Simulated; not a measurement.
# CmSe (zincblende): the equilibrium volume

At what volume is CmSe (zincblende) free of pressure? This structure was made by substitution into a known type, so it needn't be the compound's stable form.

Method: DFT PBE, scalar-relativistic, plane waves, PAW.

### 1 Starting point

It takes space group F-43m (No. 216, cubic). Conventional cell: a = 6.596 Å, b = 6.596 Å, c = 6.596 Å, α = 90.00°, β = 90.00°, γ = 90.00°. Cm (site symmetry -43m) is surrounded by 4 Se at 2.86 Å. Around Se (site symmetry -43m) lie 4 Cm at 2.86 Å.

As a file:

```cif
data_structure
_symmetry_space_group_name_H-M 'P 1'
_symmetry_Int_Tables_number 1
_cell_length_a 4.6638
_cell_length_b 4.6638
_cell_length_c 4.6638
_cell_angle_alpha 60.000
_cell_angle_beta 60.000
_cell_angle_gamma 60.000
_cell_volume 71.73
loop_
_atom_site_label
_atom_site_type_symbol
_atom_site_fract_x
_atom_site_fract_y
_atom_site_fract_z
_atom_site_occupancy
Cm1 Cm 0.00000 0.00000 0.00000 1
Se1 Se 0.25000 0.25000 0.25000 1
```

Starting moments: Cm 7.00 μB.

### 2 The first run

File input.yaml:

```yaml
crystal:
  lattice:
    - [0.0, 3.2978261624, 3.2978261624]
    - [3.2978261624, 0.0, 3.2978261624]
    - [3.2978261624, 3.2978261624, 0.0]
  atoms:
    - { symbol: Cm, position: [0.0, 0.0, 0.0], spin: 7.0 }
    - { symbol: Se, position: [0.25, 0.25, 0.25] }
basis:
  ecutwfc: 420
  ecutrho_ratio: 4
kpoints:
  mp_grid: { grid: [10, 10, 10] }
hamiltonian:
  xc: pbe
scf:
  occupations: { method: gaussian, width: 0.05 }
output:
  forces: true
  stress: true
  eigenvalues: true
  populations: true
magnetization:
  spin_polarized: true
```

What it wrote, cut to the lines that bear on the results:

```text
Warning: RAYON_NUM_THREADS=2 ignored (pool sized by the plan → 2); use --threads N
Cm: projections on atomic orbitals take those of the free atom [Xe 4f14 5d10] 5f7 6s2 6p6 6d1 7s2, of charge +0.00 (hamiltonian.pseudopotentials.projection_atoms); the dataset's partial waves leave at most 1.5e-4 of an orbital's norm unspanned inside its sphere
[...]
Pseudopotentials: kind: paw
Pseudopotential: Cm, paw, valence charge 18, recommended cutoff 420 eV (normal), Cm.paw
Pseudopotential: Se, paw, valence charge 16, recommended cutoff 420 eV (normal), Se.paw
Functional definition: PBE
[...]
Crystal: 2 atoms, lattice volume = 71.732 Å³
Basis set: ecut = 420 eV, 1411 PW (Γ), exchange–correlation on 64×64×64 points (8 copies of the dense FFT grid, shifted against one another)
Bands: 25, of which v1, the nominal top of the filled ones, is band 17 counted from 1 (16 counted from 0)
Symmetry: 24 space group operations
Space group: F-43m (ITA 216), of the structure as read, at distance tolerance 4.2e-5 Å
Magnetic group: BNS 216.74 (UNI 1576), of the structure as read, at distance tolerance 4.2e-5 Å
k-points: 47 of 1000 (time reversal used)
[...]
Starting moments: Σ|m| = 7 μB on 1 of 2 sites
[...]
SCF iter   1: F=—  HF=-21667.123477 eV  |F-HF|=—  |Δ(HF+E_count)|=         —  Δρ=3.78e-2 (↑3.78e-2 ↓3.45e-2)  dr2=6.51e0  dr2_m=1.06e-2  M=7.054 μB ∫|m|=7.182 μB  β_m=0.30  ethr=3.10e-3  ⟨swp⟩=5.9  Hψ=8792  notcnv=0
[...]
SCF iter  14: F=-21665.775649 eV  HF=-21665.775649 eV  |F-HF|=5.74e-9  |Δ(HF+E_count)|=   5.43e-8  Δρ=3.88e-6 (↑8.68e-7 ↓3.88e-6)  dr2=1.50e-8  dr2_m=2.33e-9  M=7.099 μB ∫|m|=7.225 μB  ethr=1.05e-10  ⟨swp⟩=6.0  Hψ=8908  notcnv=0
[...]
SCF converged after 14 iterations
Magnetization: 7.0985 μB (20.5493 up, 13.4507 down)
Absolute magnetization: 7.2187 μB (∫|ρ↑−ρ↓|, with the PAW one-centre terms)
Spin contamination: 0.0448 ħ² per cell (⟨S²⟩ above its minimum at these occupations)
Per-site moments (μB) at R_I (Å): [(6.488258218452166, 1.1781005089851302), (-0.049495838148265726, 1.1781005089851302)]
Free energy (F): -21665.775649 eV
[...]
E sigma→0 (E₀):  -21665.772726 eV
Entropy (-TS):   -0.005844 eV (-2.922 meV/atom)
Fermi energy:    9.705276 eV
[...]
--- Forces (eV/Å), atoms counted from 1 ---
  atom   1  Cm     0.00000000    -0.00000000    -0.00000000
  atom   2  Se    -0.00000000     0.00000000    -0.00000000
[...]
--- Stress (GPa, compression-positive) ---
        0.093822       0.000000      -0.000000
        0.000000       0.093822       0.000000
       -0.000000       0.000000       0.093822
  P = ⅓ Tr σ = 0.0938 GPa (0.938 kbar)
--- Band table (eV; the first three rows and the last of 94) ---
  k-point 0 ↑: bands = ["-42.6599", "-38.8639", "-38.8639", "-38.8639", "-38.8594", "-38.8594", "-12.7940", "-12.7940", "-12.7940", "-4.5648", "5.0885", "5.0885", "5.0885", "6.3422", "6.3422", "6.3422", "6.3786", "6.5245", "6.5245", "6.5245", "8.6717", "10.8375", "10.8375", "14.0588", "14.0588"]
[...]
--- Löwdin populations: 2 sites ---
  site symbol       q [e]    m [muB]
     0     Cm     17.6924     7.1437
     1     Se     16.2264    -0.0853
  spilling = 0.002388 (of n_electrons = 34.000000)
```

Caution: an open 5f shell can settle in several states, and this one may not be the lowest.

It took 29 s on 2 threads of an x86-64 CPU, shared host; peak memory 0.51 GiB.

In short: volume 35.866 Å³/atom, pressure 0.09 GPa, metallic, moments in the atoms' spheres Cm 6.49 μB.

### 3 Volume 36.009 Å³/atom

File input.yaml:

```yaml
crystal:
  lattice:
    - [0.0, 3.3022174141, 3.3022174141]
    - [3.3022174141, 0.0, 3.3022174141]
    - [3.3022174141, 3.3022174141, 0.0]
  atoms:
    - { symbol: Cm, position: [0.0, 0.0, 0.0], spin: 7.14 }
    - { symbol: Se, position: [0.25, 0.25, 0.25] }
basis:
  ecutwfc: 420
  ecutrho_ratio: 4
kpoints:
  mp_grid: { grid: [10, 10, 10] }
hamiltonian:
  xc: pbe
scf:
  occupations: { method: gaussian, width: 0.05 }
output:
  forces: true
  stress: true
  eigenvalues: true
  populations: true
magnetization:
  spin_polarized: true
```

What it wrote:

```text
Warning: RAYON_NUM_THREADS=2 ignored (pool sized by the plan → 2); use --threads N
Cm: projections on atomic orbitals take those of the free atom [Xe 4f14 5d10] 5f7 6s2 6p6 6d1 7s2, of charge +0.00 (hamiltonian.pseudopotentials.projection_atoms); the dataset's partial waves leave at most 1.5e-4 of an orbital's norm unspanned inside its sphere
Engine: dft, x86_64-unknown-linux-gnu
[... 4 set-up lines as earlier in the session ...]
  parameter kappa = 0.804
  parameter beta = 0.06672455060314922
  exchange = pbe_x(kappa = kappa, mu = beta*pi^2/3)
  correlation = pbe_c(beta = beta)
Crystal: 2 atoms, lattice volume = 72.019 Å³
Basis set: ecut = 420 eV, 1411 PW (Γ), exchange–correlation on 64×64×64 points (8 copies of the dense FFT grid, shifted against one another)
Bands: 25, of which v1, the nominal top of the filled ones, is band 17 counted from 1 (16 counted from 0)
[... 2 set-up lines as earlier in the session ...]
Magnetic group: BNS 216.74 (UNI 1576), of the structure as read, at distance tolerance 4.2e-5 Å
k-points: 47 of 1000 (time reversal used)
Non-local potential: Cm, projectors of the file, l = 0: 3, l = 1: 2, l = 2: 2, l = 3: 3
Non-local potential: Se, projectors of the file, l = 0: 2, l = 1: 2, l = 2: 3, l = 3: 1
PAW form: soft (Blöchl's): semilocal exchange-correlation on the pseudo side does not see the compensation charge
PAW one-centre angular grid: Cm, 590 points (default); XC on 64 Gauss nodes
PAW one-centre angular grid: Se, 590 points (default); XC on 64 Gauss nodes
Initial density: superposition of atomic densities (chi_scale 0.1, normalization cell, long waves kept (reshape's long-wave potential 0.00 eV rms))
Starting moments: Σ|m| = 7.14 μB on 1 of 2 sites
Initial wavefunctions: pseudopotential atomic-orbital guess
Functional: x = pbe(κ = 0.804, μ = 0.2195149727645171), c = pbe(β = 0.06672455060314922)
SCF iter   1: F=—  HF=-21667.124986 eV  |F-HF|=—  |Δ(HF+E_count)|=         —  Δρ=3.75e-2 (↑3.75e-2 ↓3.48e-2)  dr2=6.54e0  dr2_m=1.12e-2  M=7.091 μB ∫|m|=7.229 μB  β_m=0.30  ethr=3.10e-3  ⟨swp⟩=5.9  Hψ=8759  notcnv=0
Mixer restart at iter 1: flushing history
preconditioner: auto → Kerker (q_TF=auto, 2.407 Å⁻¹)  [metal: Δε(μ)=0.006 eV  Ē_g=5.805 eV  σ=0.050 eV  W_gap=0.07  n_scr=14 (ndim 8)  ℏωp=17.5 eV  f_vac=0.029  D(μ)=7.48/eV (n_scr^D=112)]
spin=Collinear: Kerker preconditioning applied to the charge; magnetization (m = ρ↑ − ρ↓) channel mixes plain (no charge-response kernel on spin).
SCF iter   2: F=—  HF=-21666.418861 eV  |F-HF|=—  |Δ(HF+E_count)|=   7.06e-1  Δρ=2.61e-2 (↑2.24e-2 ↓2.61e-2)  dr2=2.96e0  dr2_m=1.35e-2  M=7.056 μB ∫|m|=7.186 μB  β_m=0.54  ethr=3.10e-3  ⟨swp⟩=2.6  Hψ=5109  notcnv=0  defer=102
SCF iter   3: F=—  HF=-21665.847335 eV  |F-HF|=—  |Δ(HF+E_count)|=   5.72e-1  Δρ=1.07e-2 (↑7.02e-3 ↓1.07e-2)  dr2=2.58e-1  dr2_m=2.08e-2  M=6.970 μB ∫|m|=7.093 μB  β_m=0.70  ethr=3.10e-3  ⟨swp⟩=2.6  Hψ=4792  notcnv=0  defer=109
SCF iter   4: F=—  HF=-21665.755984 eV  |F-HF|=—  |Δ(HF+E_count)|=         —  Δρ=3.33e-3 (↑3.33e-3 ↓2.28e-3)  dr2=2.85e-2  dr2_m=4.73e-4  M=6.952 μB ∫|m|=7.074 μB  β_m=0.70  ethr=7.59e-4  ⟨swp⟩=2.9  Hψ=4576  notcnv=0  defer=118
Mixer restart at iter 4: flushing history
SCF iter   5: F=—  HF=-21665.763126 eV  |F-HF|=—  |Δ(HF+E_count)|=   7.14e-3  Δρ=1.98e-3 (↑1.32e-3 ↓1.98e-3)  dr2=1.05e-2  dr2_m=2.77e-4  M=6.984 μB ∫|m|=7.106 μB  β_m=0.85  ethr=8.38e-5  ⟨swp⟩=2.8  Hψ=4242  notcnv=0  defer=115
SCF iter   6: F=—  HF=-21665.771285 eV  |F-HF|=—  |Δ(HF+E_count)|=   8.16e-3  Δρ=1.59e-3 (↑5.79e-4 ↓1.59e-3)  dr2=2.95e-3  dr2_m=4.50e-4  M=7.033 μB ∫|m|=7.157 μB  β_m=0.92  ethr=3.09e-5  ⟨swp⟩=2.0  Hψ=4319  notcnv=0  defer=115
SCF iter   7: F=—  HF=-21665.774885 eV  |F-HF|=—  |Δ(HF+E_count)|=   3.60e-3  Δρ=8.25e-4 (↑7.47e-4 ↓8.25e-4)  dr2=4.53e-4  dr2_m=3.20e-4  M=7.065 μB ∫|m|=7.191 μB  β_m=0.96  ethr=8.68e-6  ⟨swp⟩=2.0  Hψ=4585  notcnv=0  defer=115
SCF iter   8: F=—  HF=-21665.775498 eV  |F-HF|=—  |Δ(HF+E_count)|=   6.13e-4  Δρ=4.10e-4 (↑3.53e-4 ↓4.10e-4)  dr2=9.92e-5  dr2_m=8.19e-5  M=7.082 μB ∫|m|=7.208 μB  β_m=0.98  ethr=1.33e-6  ⟨swp⟩=2.0  Hψ=3971  notcnv=0  defer=115
SCF iter   9: F=—  HF=-21665.775681 eV  |F-HF|=—  |Δ(HF+E_count)|=   1.83e-4  Δρ=1.62e-4 (↑8.53e-5 ↓1.62e-4)  dr2=5.41e-5  dr2_m=3.17e-6  M=7.094 μB ∫|m|=7.220 μB  β_m=0.99  ethr=2.92e-7  ⟨swp⟩=2.0  Hψ=3440  notcnv=0  defer=115
SCF iter  10: F=—  HF=-21665.775696 eV  |F-HF|=—  |Δ(HF+E_count)|=   1.45e-5  Δρ=5.22e-5 (↑5.22e-5 ↓3.52e-5)  dr2=6.91e-6  dr2_m=1.07e-7  M=7.102 μB ∫|m|=7.227 μB  β_m=0.98  ethr=1.59e-7  ⟨swp⟩=2.0  Hψ=3998  notcnv=0  defer=115
SCF iter  11: F=—  HF=-21665.775700 eV  |F-HF|=—  |Δ(HF+E_count)|=   4.42e-6  Δρ=1.61e-5 (↑1.33e-5 ↓1.61e-5)  dr2=8.04e-7  dr2_m=1.49e-8  M=7.100 μB ∫|m|=7.226 μB  β_m=0.99  ethr=2.03e-8  ⟨swp⟩=2.0  Hψ=3901  notcnv=0  defer=115
SCF iter  12: F=—  HF=-21665.775702 eV  |F-HF|=—  |Δ(HF+E_count)|=   1.73e-6  Δρ=6.20e-6 (↑3.03e-6 ↓6.20e-6)  dr2=1.04e-7  dr2_m=5.23e-9  M=7.099 μB ∫|m|=7.225 μB  β_m=1.00  ethr=2.36e-9  ⟨swp⟩=2.0  Hψ=3985  notcnv=0  defer=115
SCF iter  13: F=—  HF=-21665.775702 eV  |F-HF|=—  |Δ(HF+E_count)|=   2.28e-7  Δρ=2.25e-6 (↑1.28e-6 ↓2.25e-6)  dr2=1.68e-8  dr2_m=6.70e-10  M=7.099 μB ∫|m|=7.225 μB  β_m=1.00  ethr=3.06e-10  ⟨swp⟩=2.5  Hψ=3632  notcnv=0  defer=115
SCF iter  14: F=-21665.775702 eV  HF=-21665.775702 eV  |F-HF|=9.32e-9  |Δ(HF+E_count)|=   3.51e-8  Δρ=4.87e-6 (↑1.02e-6 ↓4.87e-6)  dr2=2.10e-8  dr2_m=4.04e-9  M=7.098 μB ∫|m|=7.224 μB  ethr=4.93e-11  ⟨swp⟩=5.9  Hψ=9086  notcnv=0
SCF 1 converged in 14 iterations: F = -21665.775702 eV  dr2 = 2.10e-8
SCF converged after 14 iterations
Magnetization: 7.0984 μB (20.5492 up, 13.4508 down)
Absolute magnetization: 7.2186 μB (∫|ρ↑−ρ↓|, with the PAW one-centre terms)
Spin contamination: 0.0445 ħ² per cell (⟨S²⟩ above its minimum at these occupations)
Per-site moments (μB) at R_I (Å): [(6.490387654924955, 1.1796692198898573), (-0.04958524572256508, 1.1796692198898573)]
Free energy (F): -21665.775702 eV
Harris-Foulkes:  -21665.775702 eV  (|F-HF|=9.32e-9)
Internal energy: -21665.769791 eV  (E = F + TS)
E sigma→0 (E₀):  -21665.772747 eV
Entropy (-TS):   -0.005911 eV (-2.956 meV/atom)
Fermi energy:    9.656177 eV
--- Per-component energies (eV) ---
  E_band       = -462.958540
  E_kinetic    = 474.630870
  E_local      = -5086.854492  (includes V_loc(G=0)·N_el)
  E_nonlocal   = 196.139643
  E_hartree    = 2254.492874
  E_xc         = -278.320766
  E_vxc        = -287.893663  (∫ρ·V_xc dr)
  E_paw        = -15823.352765  (= ΣΔE_a)
  E_vpaw       = -267.957661  (= ΣTr[D̂ρ^β])
  E_aug_tail   = -0.000596  (compensation charges beyond the density's cutoff)
  E_ewald      = -3402.504560
  E_smearing   = -0.005911  (= −TS)
  E_closure    = 0.000000  (closes the sum)
  Σ components = -21665.775702   (vs F -21665.775702, Δ=0.00e0)
--- Forces (eV/Å), atoms counted from 1 ---
  atom   1  Cm     0.00000000    -0.00000000    -0.00000000
  atom   2  Se    -0.00000000     0.00000000    -0.00000000
  max |Σ_I F_I| component: 1.99e-16 eV/Å
--- Stress (GPa, compression-positive) ---
       -0.058587       0.000000      -0.000000
        0.000000      -0.058587       0.000000
       -0.000000       0.000000      -0.058587
  P = ⅓ Tr σ = -0.0586 GPa (-0.586 kbar)
--- Band table (eV; the first three rows and the last of 94) ---
  k-point 0 ↑: bands = ["-42.7130", "-38.9068", "-38.9068", "-38.9068", "-38.9023", "-38.9023", "-12.8464", "-12.8464", "-12.8464", "-4.5994", "5.0516", "5.0516", "5.0516", "6.2898", "6.2898", "6.2898", "6.3299", "6.4730", "6.4730", "6.4730", "8.6131", "10.7893", "10.7893", "13.9954", "13.9954"]
  k-point 1 ↑: bands = ["-42.7130", "-38.9068", "-38.9068", "-38.9067", "-38.9023", "-38.9023", "-12.8611", "-12.8481", "-12.8481", "-4.5555", "4.9455", "5.0743", "5.0743", "6.2755", "6.2755", "6.2902", "6.3391", "6.4353", "6.4977", "6.4977", "8.9536", "10.7152", "10.7152", "13.7732", "14.1437"]
  k-point 2 ↑: bands = ["-42.7128", "-38.9068", "-38.9068", "-38.9066", "-38.9023", "-38.9023", "-12.8990", "-12.8525", "-12.8525", "-4.4414", "4.7451", "5.1335", "5.1335", "6.2518", "6.2518", "6.2910", "6.3239", "6.4112", "6.5420", "6.5420", "9.7484", "10.6172", "10.6172", "13.1334", "14.2127"]
  k-point 46 ↓: bands = ["-39.0861", "-38.9184", "-38.9184", "-38.9130", "-38.9130", "-38.9059", "-10.4276", "-10.2579", "-10.2346", "-3.8717", "4.8482", "5.5855", "6.1814", "9.7982", "9.8685", "9.8805", "9.9427", "9.9824", "10.0485", "10.2534", "10.2558", "11.3876", "12.8110", "13.6236", "14.7367"]
--- Löwdin populations: 2 sites ---
  site symbol       q [e]    m [muB]
     0     Cm     17.6878     7.1434
     1     Se     16.2310    -0.0852
  spilling = 0.002390 (of n_electrons = 34.000000)
```

Caution: an open 5f shell can settle in several states, and this one may not be the lowest.

Run time: 25 s. Hardware: 2 threads of an x86-64 CPU, shared host; peak memory 0.52 GiB.

This gives: volume 36.009 Å³/atom, pressure -0.06 GPa, a metal on this mesh, moments in the atoms' spheres Cm 6.49 μB.

### 4 Volume 35.954 Å³/atom

input.yaml, as its differences from that of step 3:

```diff
@@ -2,5 +2,5 @@
   lattice:
-    - [0.0, 3.3022174141, 3.3022174141]
-    - [3.3022174141, 0.0, 3.3022174141]
-    - [3.3022174141, 3.3022174141, 0.0]
+    - [0.0, 3.3005193429, 3.3005193429]
+    - [3.3005193429, 0.0, 3.3005193429]
+    - [3.3005193429, 3.3005193429, 0.0]
   atoms:
```

What it wrote, cut to the lines that bear on the results:

```text
Warning: RAYON_NUM_THREADS=2 ignored (pool sized by the plan → 2); use --threads N
Cm: projections on atomic orbitals take those of the free atom [Xe 4f14 5d10] 5f7 6s2 6p6 6d1 7s2, of charge +0.00 (hamiltonian.pseudopotentials.projection_atoms); the dataset's partial waves leave at most 1.5e-4 of an orbital's norm unspanned inside its sphere
[...]
[... 4 set-up lines as earlier in the session ...]
[...]
Crystal: 2 atoms, lattice volume = 71.908 Å³
Basis set: ecut = 420 eV, 1411 PW (Γ), exchange–correlation on 64×64×64 points (8 copies of the dense FFT grid, shifted against one another)
Bands: 25, of which v1, the nominal top of the filled ones, is band 17 counted from 1 (16 counted from 0)
[... 1 set-up line as earlier in the session ...]
[...]
Free energy (F): -21665.775700 eV
[...]
E sigma→0 (E₀):  -21665.772757 eV
Entropy (-TS):   -0.005886 eV (-2.943 meV/atom)
Fermi energy:    9.675194 eV
[...]
--- Forces (eV/Å), atoms counted from 1 ---
  atom   1  Cm     0.00000000    -0.00000000    -0.00000000
  atom   2  Se    -0.00000000     0.00000000    -0.00000000
[...]
--- Stress (GPa, compression-positive) ---
       -0.000108      -0.000000      -0.000000
        0.000000      -0.000108       0.000000
       -0.000000       0.000000      -0.000108
  P = ⅓ Tr σ = -0.0001 GPa (-0.001 kbar)
--- Band table (eV; the first three rows and the last of 94) ---
  k-point 0 ↑: bands = ["-42.6924", "-38.8902", "-38.8902", "-38.8902", "-38.8858", "-38.8858", "-12.8261", "-12.8261", "-12.8261", "-4.5860", "5.0659", "5.0659", "5.0659", "6.3102", "6.3102", "6.3102", "6.3489", "6.4929", "6.4929", "6.4929", "8.6358", "10.8079", "10.8079", "14.0199", "14.0199"]
[...]
--- Löwdin populations: 2 sites ---
  site symbol       q [e]    m [muB]
     0     Cm     17.6896     7.1435
     1     Se     16.2292    -0.0852
  spilling = 0.002389 (of n_electrons = 34.000000)
```

Caution: an open 5f shell can settle in several states, and this one may not be the lowest.

Run time: 24 s. Hardware: 2 threads of an x86-64 CPU, shared host; peak memory 0.52 GiB.

Result: volume 35.954 Å³/atom, pressure 0.00 GPa, metallic, moments in the atoms' spheres Cm 6.49 μB.

### 5 Pressure against volume so far

| step | level | mesh | relaxed | volume (Å³/atom) | pressure (GPa) |
| --- | --- | --- | --- | --- | --- |
| 2 | PBE | 10×10×10 | nothing | 35.866 | 0.09 |
| 3 | PBE | 10×10×10 | nothing | 36.009 | -0.06 |
| 4 | PBE | 10×10×10 | nothing | 35.954 | 0.00 |

### 6 What came out

```
               quantity                                                                      value
                 volume                                                             35.954 Å³/atom
               pressure                                                                   0.00 GPa
      conventional cell  a = 6.601 Å, b = 6.601 Å, c = 6.601 Å, α = 90.00°, β = 90.00°, γ = 90.00°
        gap on the mesh                                                               none (metal)
spin moments in spheres                                                                 Cm 6.49 μB
```

**Reading.** The volume stayed near 35.95 Å³/atom, where the pressure is zero within 0.01 GPa. Without a U or exact exchange the f states pile up at the Fermi level, though many such compounds are metals in experiment too (rare-earth nitrides are mostly semiconductors). For elements this heavy, spin–orbit coupling would shift levels and gaps; it isn't included here. 
